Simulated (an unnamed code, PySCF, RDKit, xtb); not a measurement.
# CHClF2Ge: a search for the lowest isomer

Only the formula CHClF2Ge is given. Aim: find the structure of lowest free energy at 298.15 K, then its properties.

The funnel: GFN2-xTB relaxations, single points with a density functional, relaxations at B3LYP-D3(BJ)/def2-SVP, harmonic vibrations, and a last energy at a higher level. All values are calculated.

7 further runs of the same task are left out: 7 set aside as unsound or not needed.

**1. Candidates**

All bonding patterns within simple valence rules are listed by program: one Lewis structure each, at most two rings and one unusual centre or charged pair. O–O, O–halogen and N–halogen bonds and N–N–N chains are not drawn. That gives 15 candidates.

c008 [F]/[GeH]=[C](/F)Cl; c128 [F][Ge][C@H](F)Cl (triplet); c201 [F][Ge][C@H](F)Cl; c331 [F][GeH-]([F])=[C+]Cl; c334 F[C+]=[Ge@H-]([F])[Cl]; c417 F[C](F)(Cl)[GeH] (triplet); c440 F/[CH]=[Ge](\[F])[Cl]; c549 F[C](F)=[GeH][Cl]; c651 [F][Ge]([F])=[CH]Cl; c695 F[C](F)(Cl)[GeH]; c735 [CH+]=[Ge-]([F])([F])[Cl]; c808 [F]/[GeH]=[C](\F)Cl; c829 F/[CH]=[Ge](/[F])[Cl]; c868 F[CH](F)[Ge][Cl] (triplet); c927 F[CH](F)[Ge][Cl].

Candidates are built by distance geometry, with a force field where one applies, in up to four conformers (letters a to d). 6 starts with atoms placed at random are added, to find patterns that the rules miss.

**2. First filter: tight binding**

All 27 starts are relaxed the same way. One of them, c440b (enumerated, embedded by distance geometry), in full:

File start.xyz:

```xyz
6
c440b
C     -0.662850    -0.345613    -1.710244
Cl    -0.280012     1.719056     0.650529
F     -0.279731    -0.557292    -3.052226
F      0.170730     2.503840    -2.402415
Ge    -0.391104     1.311563    -1.367847
H     -1.018266    -1.159091    -1.156313
```

The run is started by

```bash
$ xtb start.xyz --gfn 2 --opt
```

What it wrote, cut to the lines that bear on the results:

```text
* xtb version 6.7.1
[...]
          :  # basis functions                  33          :
[...]
          :  # electrons                        30          :
[...]
          :  Hamiltonian                  GFN2-xTB          :
[...]
          :  net charge                          0          :
          :  unpaired electrons                  0          :
[...]
   *** convergence criteria satisfied after 16 iterations ***
[...]
   *** GEOMETRY OPTIMIZATION CONVERGED AFTER 14 ITERATIONS ***
[...]
   *** convergence criteria satisfied after 3 iterations ***
[...]
         ::                     SUMMARY                     ::
         :::::::::::::::::::::::::::::::::::::::::::::::::::::
         :: total energy             -18.626020618516 Eh    ::
         :: gradient norm              0.000849730371 Eh/a0 ::
         :: HOMO-LUMO gap              1.937198344738 eV    ::
         ::.................................................::
         :: SCC energy               -18.664481972883 Eh    ::
         :: -> isotropic ES            0.003829990994 Eh    ::
         :: -> anisotropic ES          0.000947766278 Eh    ::
         :: -> anisotropic XC         -0.002648258446 Eh    ::
         :: -> dispersion             -0.003702746551 Eh    ::
         :: repulsion energy           0.038461354367 Eh    ::
         :: add. restraining           0.000000000000 Eh    ::
         :: total charge               0.000000000000 e     ::
         :::::::::::::::::::::::::::::::::::::::::::::::::::::
[...]
        15        2.0000           -0.4223435             -11.4926 (HOMO)
        16                         -0.3511527              -9.5554 (LUMO)
[...]
     #   Z          covCN         q      C6AA      α(0)
     1   6          2.594     0.025    27.454     8.568
     2  17          0.817    -0.077   101.447    15.408
     3   9          0.794    -0.130    10.537     3.835
     4   9          0.712    -0.265    11.944     4.081
     5  32          2.425     0.370   219.521    29.402
     6   1          0.923     0.077     2.012     2.218
[...]
     #   Z sym  total        # sym  WBO       # sym  WBO       # sym  WBO
 ---------------------------------------------------------------------------
     1   6      3.371 --     3      1.095     5      1.067     6      0.950
                             2      0.170
     2  17      1.467 --     5      1.208     1      0.170
     3   9      1.279 --     1      1.095     5      0.118
     4   9      1.250 --     5      1.097
     5  32      3.515 --     2      1.208     4      1.097     1      1.067
                             3      0.118
     6   1      0.994 --     1      0.950
 ---------------------------------------------------------------------------
[...]
molecular dipole:
                 x           y           z       tot (Debye)
 q only:       -0.702      -0.598       0.644
   full:       -0.973      -0.555       0.546       3.168
molecular quadrupole (traceless):
[...]
          | TOTAL ENERGY              -18.626020618516 Eh   |
          | GRADIENT NORM               0.000849730371 Eh/α |
          | HOMO-LUMO GAP               1.937198344738 eV   |
           -------------------------------------------------
[...]
```

**3. The minima found**

27 of the 27 relaxations converged; 9 ended on a minimum already found. 18 distinct structures remain:

```tsv
label	start	SMILES after	spin	energy (kcal/mol)	note
c658	random	[F][CH]1[Cl][Ge]1[F] ‡	singlet	0.0	
c201a	drawn	[F][CH]1[Cl][Ge]1[F] ‡	singlet	2.7	bonds changed
c927a	drawn	F[CH](F)[Ge][Cl]	singlet	5.3	
c130	random	F[CH](F)[Ge][Cl]	singlet	6.6	
c735a	drawn and random	[F][CH][Ge]([F])[Cl] ‡	singlet	24.3	bonds changed
c651b	drawn	[F][Ge]([F])[CH][Cl] ‡	singlet	24.9	
c440b	drawn	[F][CH][Ge]([F])[Cl] ‡	singlet	25.7	
c689	random	[CH][Cl].[F][Ge][F] ‡	singlet	31.7	loosely bound
c445	random and drawn	[F][C]1([F])[Cl][GeH]1 ‡	singlet	44.9	
c549a	drawn	[F][C]([F])[GeH][Cl] ‡	singlet	52.1	
c008a	drawn	[F][GeH][C]([F])[Cl] ‡	singlet	53.1	
c808a	drawn	[F][GeH][C]([F])[Cl] ‡	singlet	54.5	
c334a	drawn	[F][C]1[Cl][GeH]1[F] ‡	singlet	58.0	bonds changed
c331a	drawn	[F][GeH]([F])[C][Cl] ‡	singlet	73.2	
c868b	drawn	F[CH](F)[Ge][Cl]	triplet	78.6	
c128a	drawn	[F][CH][Cl].[F][Ge] ‡	triplet	81.3	loosely bound
c674	random	[FH].[F][Ge][C][Cl] ‡	singlet	83.3	fell apart
c417a	drawn	F[C](F)(Cl)[GeH]	triplet	114.1
```

‡ marks the bonded skeleton alone, with all bonds drawn single: no Lewis structure was assigned that passes a check against the bond lengths.

GFN2-xTB has no spin polarisation, so it can't rank spin states and is rough for open shells.

**4. Single points on the low minima**

A choice of the minima (the low ones first, few conformers of a pattern, up to a cap) and the lowest that fell apart get a single point at r2SCAN-D4/def2-SVP on the tight-binding geometry, and one at HF/STO-3G for comparison. The lowest singlets are also tried as triplets at the same geometry (label ending in t). The first, c658:

File input.yaml:

```yaml
crystal:
  periodic: [false, false, false]
  atoms:
    - {symbol: C, position_ang: [-0.010060, 0.180368, 0.508860]}
    - {symbol: Cl, position_ang: [1.768312, 0.206469, 0.181332]}
    - {symbol: F, position_ang: [-0.194600, 0.581870, -2.233296]}
    - {symbol: F, position_ang: [-0.195265, 0.490265, 1.821850]}
    - {symbol: Ge, position_ang: [0.134958, 1.737198, -0.868122]}
    - {symbol: H, position_ang: [-0.362024, -0.841630, 0.353995]}
basis:
  gaussian:
    orbitals: def2-SVP
hamiltonian:
  xc: r2scan
  dispersion: d4
scf:
  lower_state_search: off
output: {orbitals: {seedname: orbitals}}
```

The run is started by

```bash
$ dft run input.yaml --threads 1 --pin off --max-ram 2610MiB --events-out events.jsonl --progress --plain --runs-dir runs
```

What it wrote, cut to the lines that bear on the results:

```text
Warning: RAYON_NUM_THREADS=1 ignored (pool sized by the plan → 1); use --threads N
Functional definition: r2SCAN
  name "r2SCAN"
[...]
1058 factors; their error is unknown
[...]
mean field -75507.96122302 eV, -2774.8663938118 hartree, gradient 6.3e-6 eV, S^2 0.000000; 0 other end points of the search recorded, 0 dependent functions left out
reference -75507.96123030 eV, -2774.8663940793 hartree; 37, 37 occupied and 60, 60 virtual orbitals, 1058 factors
Total energy: -75507.99562988 eV, -2774.8676582405 hartree
Checks for a lower state left out: stability, starts, cluster_reference, orbital_swaps, neighbouring_geometries, increment
```

It took 3.3 s on 1 thread of Arm Neoverse V1, shared host.

Relative energies in kcal/mol, each column from its lowest structure that stays in one piece:

```tsv
label	SMILES	spin	GFN2-xTB	HF/STO-3G	r2SCAN-D4/def2-SVP
c927a	F[CH](F)[Ge][Cl]	singlet	5.3	0.0	0.0
c130	F[CH](F)[Ge][Cl]	singlet	6.6	3.6	2.3
c658	[F][CH]1[Cl][Ge]1[F] ‡	singlet	0.0	30.0	2.6
c201a	[F][CH]1[Cl][Ge]1[F] ‡	singlet	2.7	30.0	3.4
c440b	[F][CH][Ge]([F])[Cl] ‡	singlet	25.7	37.6	12.2
c735a	[F][CH][Ge]([F])[Cl] ‡	singlet	24.3	38.8	13.2
c651b	[F][Ge]([F])[CH][Cl] ‡	singlet	24.9	88.4	18.5
c927at	F[CH](F)[Ge][Cl]	triplet	–	–	42.0
c674	[FH].[F][Ge][C][Cl] ‡	singlet	83.3	154.4	79.2
c658t	[F][CH]1[Cl][Ge]1[F] ‡	triplet	–	–	83.1
```

‡ marks the bonded skeleton alone, with all bonds drawn single: no Lewis structure was assigned that passes a check against the bond lengths.

**5. Relaxing the best candidates**

6 candidates are relaxed at B3LYP-D3(BJ)/def2-SVP (chosen among the lowest in one piece). The first, c927a:

File input.yaml:

```yaml
crystal:
  periodic: [false, false, false]
  atoms:
    - {symbol: C, position_ang: [-0.211214, -1.308522, -2.238865]}
    - {symbol: Cl, position_ang: [-0.422836, -4.052305, -0.705936]}
    - {symbol: F, position_ang: [-0.923818, -1.395852, -3.423284]}
    - {symbol: F, position_ang: [0.718914, -0.324763, -2.435697]}
    - {symbol: Ge, position_ang: [0.743449, -3.190048, -2.265451]}
    - {symbol: H, position_ang: [-0.911888, -0.950480, -1.470617]}
basis:
  gaussian:
    orbitals: def2-SVP
hamiltonian:
  xc: {name: B3LYP}
  dispersion: d3bj
scf:
  lower_state_search: "off"
relax:
  f_tol: 0.003
```

The run is started by

```bash
$ dft run input.yaml --threads 1 --pin off --max-ram 2610MiB --events-out events.jsonl --progress --plain --runs-dir runs
```

What it wrote, cut to the lines that bear on the results:

```text
Warning: RAYON_NUM_THREADS=1 ignored (pool sized by the plan → 1); use --threads N
[...]
Functional definition: B3LYP
  name "B3LYP"
[...]
1005 factors; integrals over basis functions are off by at most 2.6e-4 eV
[...]
mean field -75513.50579385 eV, -2775.0701530313 hartree, gradient 4.2e-6 eV, S^2 0.000000; 0 other end points of the search recorded, 0 dependent functions left out
[...]
reference -75513.50598877 eV, -2775.0701601944 hartree; 37, 37 occupied and 60, 60 virtual orbitals, 1005 factors
relax step   1: F+E_penalty+E_count = -75513.75491532 eV  Δ(F+E_penalty+E_count) = +0.000e0 eV  max|allowed force component| = 1.071e0 eV/Å  Δτ_max = 0.0000 Å  (16 SCF iters, accepted)
[...]
relax step   4: F+E_penalty+E_count = -75513.85224550 eV  Δ(F+E_penalty+E_count) = -1.158e-3 eV  max|allowed force component| = 7.153e-2 eV/Å  Δτ_max = 0.0118 Å  (21 SCF iters, accepted)
[...]
relax step  13: F+E_penalty+E_count = -75513.85369996 eV  Δ(F+E_penalty+E_count) = -1.776e-6 eV  max|allowed force component| = 2.258e-3 eV/Å  Δτ_max = 0.0019 Å  (13 SCF iters, accepted)
Total energy: -75513.85389538 eV, -2775.0829455268 hartree
Atom 0 at    -0.182854    -1.309120    -2.270838 Å, force    -0.001571     0.002258    -0.001005 eV/Å
Atom 1 at    -0.533846    -4.029210    -0.737762 Å, force     0.000508    -0.000220    -0.000175 eV/Å
Atom 2 at    -0.969288    -1.429806    -3.395512 Å, force     0.001055    -0.000358     0.001402 eV/Å
Atom 3 at     0.701834    -0.292670    -2.482407 Å, force    -0.000788    -0.000100     0.000693 eV/Å
Atom 4 at     0.810307    -3.113489    -2.235734 Å, force    -0.000745    -0.001133     0.000535 eV/Å
Atom 5 at    -0.833546    -1.047676    -1.417597 Å, force     0.001540    -0.000448    -0.001451 eV/Å
Dipole moment:     0.189409    -0.059634     0.074611 e Å
Checks for a lower state left out: stability, starts, cluster_reference, orbital_swaps, neighbouring_geometries, increment
```

Run time: 45 s. Hardware: 1 thread of Arm Neoverse V1, shared host.

Energy change by step (eV): 0.0000, -0.0798, -0.0962, -0.0973, -0.0978, -0.0965, -0.0983, -0.0984, -0.0985, -0.0982, -0.0987, -0.0988, -0.0988.

After the run. Bond lengths: C1–F3 1.378 Å, C1–F4 1.364 Å, C1–Ge5 2.060 Å, Cl2–Ge5 2.211 Å, C1–H6 1.104 Å. Angles: F3–C1–F4 108.0°, F3–C1–Ge5 102.3°, F4–C1–Ge5 110.0°, C1–Ge5–Cl2 94.7°, F3–C1–H6 108.4°, F4–C1–H6 109.0°, Ge5–C1–H6 118.6°.

**6. The relaxed candidates**

```tsv
label	spin	r2SCAN-D4/def2-SVP (kcal/mol)	B3LYP-D3(BJ)/def2-SVP, relaxed (kcal/mol)	time	note
c927a	singlet	0.0	0.0	45 s	
c658	singlet	2.6	2.3	36 s	rearranged to [F][Ge][C@H](F)Cl
c130	singlet	2.3	2.3	50 s	
c201a	singlet	3.4	3.9	32 s	rearranged to [F][Ge][C@H](F)Cl
c440b	singlet	12.2	14.8	35 s	
c735a	singlet	13.2	14.9	42 s
```

c927a: Bond lengths: C1–F3 1.378 Å, C1–F4 1.364 Å, C1–Ge5 2.060 Å, Cl2–Ge5 2.211 Å, C1–H6 1.104 Å. Angles: F3–C1–F4 108.0°, F3–C1–Ge5 102.3°, F4–C1–Ge5 110.0°, C1–Ge5–Cl2 94.7°, F3–C1–H6 108.4°, F4–C1–H6 109.0°, Ge5–C1–H6 118.6°.

c658: Bond lengths: C1–Cl2 1.869 Å, C1–F4 1.348 Å, C1–Ge5 2.051 Å, F3–Ge5 1.770 Å, C1–H6 1.100 Å. Angles: Cl2–C1–F4 109.6°, Cl2–C1–Ge5 87.9°, F4–C1–Ge5 117.8°, C1–Ge5–F3 93.6°, Cl2–C1–H6 105.2°, F4–C1–H6 110.7°, Ge5–C1–H6 121.4°.

c130: Bond lengths: C1–F3 1.387 Å, C1–F4 1.350 Å, C1–Ge5 2.073 Å, Cl2–Ge5 2.198 Å, C1–H6 1.107 Å. Angles: F3–C1–F4 108.5°, F3–C1–Ge5 98.7°, F4–C1–Ge5 116.9°, C1–Ge5–Cl2 95.4°, F3–C1–H6 107.3°, F4–C1–H6 108.3°, Ge5–C1–H6 116.1°.

c201a: Bond lengths: C1–Cl2 1.881 Å, C1–F4 1.341 Å, C1–Ge5 2.060 Å, F3–Ge5 1.764 Å, C1–H6 1.101 Å. Angles: Cl2–C1–F4 110.2°, Cl2–C1–Ge5 86.9°, F4–C1–Ge5 118.8°, C1–Ge5–F3 93.7°, Cl2–C1–H6 104.1°, F4–C1–H6 110.1°, Ge5–C1–H6 122.1°.

**7. Are they minima? Harmonic frequencies**

The lowest few in one piece go on as finalists (c440b, c735a drop out). Harmonic vibrations at B3LYP-D3(BJ)/def2-SVP test each finalist and give the zero-point energy and the thermal terms. The first, c927a:

File input.yaml:

```yaml
basis:
  gaussian:
    orbitals: def2-SVP
crystal:
  periodic: [false, false, false]
  atoms:
    - {symbol: C, position_ang: [-0.182854, -1.309120, -2.270838]}
    - {symbol: Cl, position_ang: [-0.533846, -4.029210, -0.737762]}
    - {symbol: F, position_ang: [-0.969288, -1.429806, -3.395512]}
    - {symbol: F, position_ang: [0.701834, -0.292670, -2.482407]}
    - {symbol: Ge, position_ang: [0.810307, -3.113489, -2.235734]}
    - {symbol: H, position_ang: [-0.833546, -1.047676, -1.417597]}
hamiltonian:
  xc: {name: B3LYP}
  dispersion: d3bj
scf:
  lower_state_search: off
phonons: {}
```

The run is started by

```bash
$ dft run input.yaml --threads 1 --pin off --max-ram 2610MiB --events-out events.jsonl --progress --plain --runs-dir runs
```

What it wrote, cut to the lines that bear on the results:

```text
Warning: RAYON_NUM_THREADS=1 ignored (pool sized by the plan → 1); use --threads N
Functional definition: B3LYP
  name "B3LYP"
[...]
1005 factors; integrals over basis functions are off by at most 2.8e-4 eV
[...]
mean field -75513.60189222 eV, -2775.0736845813 hartree, gradient 4.1e-6 eV, S^2 0.000000; 0 other end points of the search recorded, 0 dependent functions left out
[...]
reference -75513.60208789 eV, -2775.0736917721 hartree; 37, 37 occupied and 60, 60 virtual orbitals, 1005 factors
[...]
1005 factors; integrals over basis functions are off by at most 2.8e-4 eV
mean field -75513.60176199 eV, -2775.0736797954 hartree, gradient 1.1e-6 eV, S^2 0.000000; 0 other end points of the search recorded, 0 dependent functions left out
[...]
reference -75513.60195766 eV, -2775.0736869863 hartree; 37, 37 occupied and 60, 60 virtual orbitals, 1005 factors
[...]
reference -75513.60202382 eV, -2775.0736894174 hartree; 37, 37 occupied and 60, 60 virtual orbitals, 1005 factors
Total energy: -75513.85391544 eV, -2775.0829462638 hartree
Atom 0 at    -0.182854    -1.309120    -2.270838 Å, force    -0.001708     0.002269    -0.001040 eV/Å
Atom 1 at    -0.533846    -4.029210    -0.737762 Å, force     0.000516    -0.000087     0.000097 eV/Å
Atom 2 at    -0.969288    -1.429806    -3.395512 Å, force     0.001253    -0.000312     0.001247 eV/Å
Atom 3 at     0.701834    -0.292670    -2.482407 Å, force    -0.000914    -0.000043     0.000897 eV/Å
Atom 4 at     0.810307    -3.113489    -2.235734 Å, force    -0.000754    -0.001296     0.000220 eV/Å
Atom 5 at    -0.833546    -1.047676    -1.417597 Å, force     0.001609    -0.000532    -0.001421 eV/Å
Dipole moment:     0.189409    -0.059635     0.074610 e Å
Vibrations: 35.20 111.74 140.31 237.12 393.33 533.10 616.90 1045.91 1108.76 1254.34 1353.13 3060.44 cm⁻¹, zero-point energy 0.613120 eV
Checks for a lower state left out: stability, starts, cluster_reference, orbital_swaps, neighbouring_geometries, increment
```

Run time: 1.7 min. Hardware: 1 thread of Arm Neoverse V1, shared host.

**8. Thermal terms of the finalists**

At 298.15 K and 1 atm, ideal gas, rigid rotor and harmonic oscillator:

```tsv
label	SMILES	spin	point group	lowest mode (cm⁻¹)	zero-point (kcal/mol)	G − E (kcal/mol)
c927a	F[CH](F)[Ge][Cl]	singlet	C1	35	14.1	-7.0
c658	[F][Ge][C@H](F)Cl	singlet	C1	96	13.5	-7.0
c130	F[CH](F)[Ge][Cl]	singlet	C1	37	14.2	-6.8
c201a	[F][Ge][C@H](F)Cl	singlet	C1	90	13.6	-6.9
```

Chiral structures get −RT ln 2 for their mirror image.

**9. Last filter: a higher level**

Each finalist gets a single point at CCSD(T)/def2-SVP + MP2/def2-TZVPP - MP2/def2-SVP.

c927a, CCSD(T)/def2-SVP:

Edit input.yaml of step 7 so:

```diff
@@ -1,4 +1 @@
-basis:
-  gaussian:
-    orbitals: def2-SVP
 crystal:
@@ -12,7 +9,7 @@
     - {symbol: H, position_ang: [-0.833546, -1.047676, -1.417597]}
-hamiltonian:
-  xc: {name: B3LYP}
-  dispersion: d3bj
-scf:
-  lower_state_search: off
-phonons: {}
+basis:
+  gaussian:
+    orbitals: def2-SVP
+correlation:
+  method: ccsd_t
+  frozen_orbitals: {C: 1, F: 1, Cl: 5, H: 0, Ge: 9}
```

The run is started by

```bash
$ dft run input.yaml --threads 1 --pin off --max-ram 2610MiB --events-out events.jsonl --progress --plain --runs-dir runs
```

What it wrote, cut to the lines that bear on the results:

```text
Warning: RAYON_NUM_THREADS=1 ignored (pool sized by the plan → 1); use --threads N
Functional definition: HF
  name "HF"
[...]
932 factors; integrals over basis functions are off by at most 1.4e-3 eV
[...]
mean field -75419.07741896 eV, -2771.5999742600 hartree, gradient 1.3e-6 eV, S^2 0.000000; 0 other end points of the search recorded, 0 dependent functions left out
17 core orbitals not correlated: weight in the atoms' cores, before any rotation towards them, 1.000 or more for the frozen orbitals, at most 0.000 for the correlated occupied ones
reference -75419.07741896 eV, -2771.5999742600 hartree; 20, 20 occupied and 60, 60 virtual orbitals, 932 factors
second order -22.66916379 eV of doubles, -0.00000000 eV of singles
cycle   1  -22.67333392 eV  change   -4.2e-3 eV  update   1.1e-1
[...]
cycle  11  -23.36614283 eV  change    1.2e-5 eV  update   3.5e-5
perturbative correction -0.57069971 eV, -0.0209728274 hartree
Total energy: -75443.01426150 eV, -2772.4796369983 hartree
```

Wall time 16 s (1 thread of Arm Neoverse V1, shared host).

**10. c927a at MP2/def2-TZVPP**

File input.yaml:

```yaml
crystal:
  periodic: [false, false, false]
  atoms:
    - symbol: C
      position_ang: [-0.182854, -1.309120, -2.270838]
    - symbol: Cl
      position_ang: [-0.533846, -4.029210, -0.737762]
    - symbol: F
      position_ang: [-0.969288, -1.429806, -3.395512]
    - symbol: F
      position_ang: [0.701834, -0.292670, -2.482407]
    - symbol: Ge
      position_ang: [0.810307, -3.113489, -2.235734]
    - symbol: H
      position_ang: [-0.833546, -1.047676, -1.417597]
basis:
  gaussian:
    orbitals: def2-TZVPP
correlation:
  method: mp2
  frozen_orbitals: {C: 1, F: 1, Cl: 5, H: 0, Ge: 9}
```

The run is started by

```bash
$ dft run input.yaml --threads 1 --pin off --max-ram 2610MiB --events-out events.jsonl --progress --plain --runs-dir runs
```

What it wrote:

```text
Warning: RAYON_NUM_THREADS=1 ignored (pool sized by the plan → 1); use --threads N
Functional definition: HF
  name "HF"
  exchange = exact_x
  correlation = 0
1269 factors; integrals over basis functions are off by at most 1.1e-3 eV
mean field evaluation 1: about -75436.1751 eV, gradient 3.2e1 eV
mean field evaluation 2: about -75436.3576 eV, gradient 3.2e1 eV
mean field evaluation 4: about -75438.6423 eV, gradient 3.2e0 eV
mean field evaluation 8: about -75438.6963 eV, gradient 3.3e-1 eV
mean field evaluation 16: about -75438.6970 eV, gradient 1.6e-6 eV
mean field -75438.69695406 eV, -2772.3209788763 hartree, gradient 1.6e-6 eV, S^2 0.000000; 0 other end points of the search recorded, 0 dependent functions left out
17 core orbitals not correlated: weight in the atoms' cores, before any rotation towards them, 1.000 or more for the frozen orbitals, at most 0.000 for the correlated occupied ones
reference -75438.69695406 eV, -2772.3209788763 hartree; 20, 20 occupied and 160, 160 virtual orbitals, 1269 factors
second order -29.11933062 eV of doubles, -0.00000000 eV of singles
Total energy: -75467.81628468 eV, -2773.3910945389 hartree
```

Wall time 8.7 s (1 thread of Arm Neoverse V1, shared host).

(Continued in part 2 of 2.)
